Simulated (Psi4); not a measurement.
# GeH3O (SMILES [O][GeH3]) at UHF/STO-3G

What is the vertical doublet–quartet gap of GeH3O at UHF/STO-3G? 

Program for the calculation: Psi4 1.11.

## (1) The structure to begin with

GeH3O: 5 atoms, total charge 0, spin state doublet. As SMILES, `[O][GeH3]`. The coordinates come from a PBE0-D4/def2-TZVP relaxation.

Bond lengths: O1–Ge2 1.795 Å, Ge2–H3 1.536 Å, Ge2–H4 1.536 Å, Ge2–H5 1.537 Å. Angles: O1–Ge2–H3 109.7°, O1–Ge2–H4 109.7°, O1–Ge2–H5 102.4°, H3–Ge2–H4 111.5°, H3–Ge2–H5 111.6°, H4–Ge2–H5 111.6°.

## (2) The energy at UHF/STO-3G

Contents of job.inp:

```
memory 2200 MB

molecule system {
  0 2
  O
  Ge 1 R2
  H 2 R3 1 A3
  H 2 R4 3 A4 1 D4
  H 2 R5 3 A5 4 D5

  R2 = 1.794514
  R3 = 1.536205
  A3 = 109.65341
  R4 = 1.536228
  A4 = 111.52875
  D4 = 121.65505
  R5 = 1.537207
  A5 = 111.61489
  D5 = 125.60154
  units angstrom
  symmetry c1
  no_reorient
  no_com
}

set globals {
  basis         STO-3G
  reference     uhf
  puream        true
  e_convergence 1e-09
  d_convergence 1e-08
  scf_type      pk
  maxiter       100
}

energy("scf")
```

On the command line:

```console
$ psi4 -n 1 job.inp job.out
```

job.out:

```text
[...]
  Running in c1 symmetry.
[...]
  Nuclear repulsion =  113.909896385296889
[...]
  Multiplicity = 2
[...]
  Nalpha       = 22
  Nbeta        = 21
[...]
    Number of basis functions: 26
[...]
   @UHF iter   1: -2127.03809944591467   -3.59400e+00   2.29794e-02 DIIS/ADIIS
[...]
   @UHF iter  19: -2127.32178971512167   -6.59384e-11   9.81903e-09 DIIS
[...]
   @S^2 Observed:                7.581548755E-01
[...]
    Orbital Energies [Eh]
    ---------------------
    Alpha Occupied:
       1A   -400.576985     2A    -50.420373     3A    -45.484443
       4A    -45.484041     5A    -45.483992     6A    -20.207934
       7A     -6.503302     8A     -4.545070     9A     -4.544279
      10A     -4.543906    11A     -1.235770    12A     -0.686913
      13A     -0.686242    14A     -0.685652    15A     -0.682655
      16A     -0.682561    17A     -0.650263    18A     -0.513583
      19A     -0.461692    20A     -0.410336    21A     -0.404335
      22A     -0.362595
    Alpha Virtual:
      23A      0.431641    24A      0.471451    25A      0.528616
[...]
  @UHF Final Energy: -2127.32178971512167
   => Energetics <=
    Nuclear Repulsion Energy =            113.9098963852968893
    One-Electron Energy =               -3212.7562289741363202
    Two-Electron Energy =                 971.5245428737173370
    Total Energy =                      -2127.3217897151216675
  UHF NO Occupations:
  HONO-2 :   20  A 1.9996473
  HONO-1 :   21  A 1.9964059
[...]
 Multipole Moments:
 ------------------------------------------------------------------------------------
     Multipole            Electronic (a.u.)      Nuclear  (a.u.)        Total (a.u.)
 ------------------------------------------------------------------------------------
 L = 1.  Multiply by 2.5417464519 to convert [e a0] to [Debye]
 Dipole X            :         -0.1260052            0.1024213           -0.0235839
 Dipole Y            :         -0.0689176            0.0559965           -0.0129211
 Dipole Z            :          1.2053235           -0.6587424            0.5465811
 Magnitude           :                                                    0.5472423
[...]
```

Wall time 3 s (1 thread of AMD EPYC 7R43 (Zen 3), shared host); peak memory 0.19 GiB.

## (3) The quartet: energy and gradient at UHF/STO-3G

Contents of geh3o.inp:

```
memory 2.2 GB

molecule {
  0 4
  O
  Ge 1 R2
  H 2 R3 1 A3
  H 2 R4 3 A4 1 D4
  H 2 R5 3 A5 4 D5

  R2 = 1.794514
  R3 = 1.536205
  A3 = 109.65341
  R4 = 1.536228
  A4 = 111.52875
  D4 = 121.65505
  R5 = 1.537207
  A5 = 111.61489
  D5 = 125.60154
  symmetry c1
  no_reorient
  no_com
}

set reference uhf
set puream true
set e_convergence 1e-09
set d_convergence 1e-08
set scf_type pk
set maxiter 100

gradient('scf/STO-3G')
print_variables()
```

On the command line:

```console
$ psi4 -n 1 geh3o.inp geh3o.out
```

geh3o.out:

```text
[...]
  Running in c1 symmetry.
[...]
  Nuclear repulsion =  113.909896385296889
[...]
  Multiplicity = 4
[...]
  Nalpha       = 23
  Nbeta        = 20
[...]
    Number of basis functions: 26
[...]
   @UHF iter   1: -2126.72126412707757   -3.27717e+00   2.36388e-02 DIIS/ADIIS
[...]
   @UHF iter  16: -2127.07114443805494   -1.81899e-12   4.01173e-09 DIIS
[...]
   @S^2 Observed:                3.752124348E+00
[...]
    Orbital Energies [Eh]
    ---------------------
    Alpha Occupied:
       1A   -400.460507     2A    -50.309065     3A    -45.374306
       4A    -45.371451     5A    -45.371369     6A    -20.499012
       7A     -6.403115     8A     -4.450109     9A     -4.441872
      10A     -4.441550    11A     -1.479564    12A     -0.726072
      13A     -0.704680    14A     -0.704506    15A     -0.612324
      16A     -0.580942    17A     -0.580445    18A     -0.576936
      19A     -0.576459    20A     -0.531926    21A     -0.380536
      22A     -0.378953    23A      0.004832
    Alpha Virtual:
      24A      0.516745    25A      0.552170    26A      0.555809
[...]
  @UHF Final Energy: -2127.07114443805494
   => Energetics <=
    Nuclear Repulsion Energy =            113.9098963852968893
    One-Electron Energy =               -3214.2352771056989695
    Two-Electron Energy =                 973.2542362823469375
    Total Energy =                      -2127.0711444380549437
  UHF NO Occupations:
  HONO-2 :   21  A 1.0000000
  HONO-1 :   22  A 1.0000000
[...]
 Multipole Moments:
 ------------------------------------------------------------------------------------
     Multipole            Electronic (a.u.)      Nuclear  (a.u.)        Total (a.u.)
 ------------------------------------------------------------------------------------
 L = 1.  Multiply by 2.5417464519 to convert [e a0] to [Debye]
 Dipole X            :         -0.0525204            0.1024213            0.0499009
 Dipole Y            :         -0.0288213            0.0559965            0.0271752
 Dipole Z            :         -0.1804579           -0.6587424           -0.8392003
 Magnitude           :                                                    0.8411217
[...]
  -Total Gradient:
     Atom            X                  Y                   Z
    ------   -----------------  -----------------  -----------------
       1       -0.009838694358    -0.005368010294     0.271954865588
       2        0.013809928398     0.007520768902    -0.266088867107
       3       -0.003645313271    -0.043530782237    -0.004205745679
       4       -0.038576450980     0.020504574794    -0.004200729393
       5        0.038250530211     0.020873448834     0.002540476583
[...]
```

It took 3.6 s on 1 thread of AMD EPYC 7R43 (Zen 3), shared host; peak memory 0.19 GiB.

## (4) Outcome

At UHF/STO-3G:

| quantity | value |
| --- | --- |
| doublet: total energy | -2127.32179 Eh |
| doublet: dipole moment | 1.39 D |
| doublet: HOMO energy (highest over α and β) | -8.72 eV |
| doublet: LUMO energy (lowest over α and β) | 9.45 eV |
| doublet: ⟨S²⟩ | 0.758 |
| quartet: total energy | -2127.07114 Eh |
| quartet: dipole moment | 2.14 D |
| quartet: HOMO energy (highest over α and β) | 0.13 eV |
| quartet: LUMO energy (lowest over α and β) | 6.18 eV |
| quartet: ⟨S²⟩ | 3.752 |
| quartet: largest force on an atom | 13.996 eV/Å |
| vertical energy of the quartet above the doublet | 6.820 eV |

In words: At this shape the quartet lies 6.82 eV (157 kcal/mol) above the doublet. In a minimal basis such a difference can be off by several eV, whatever the method.
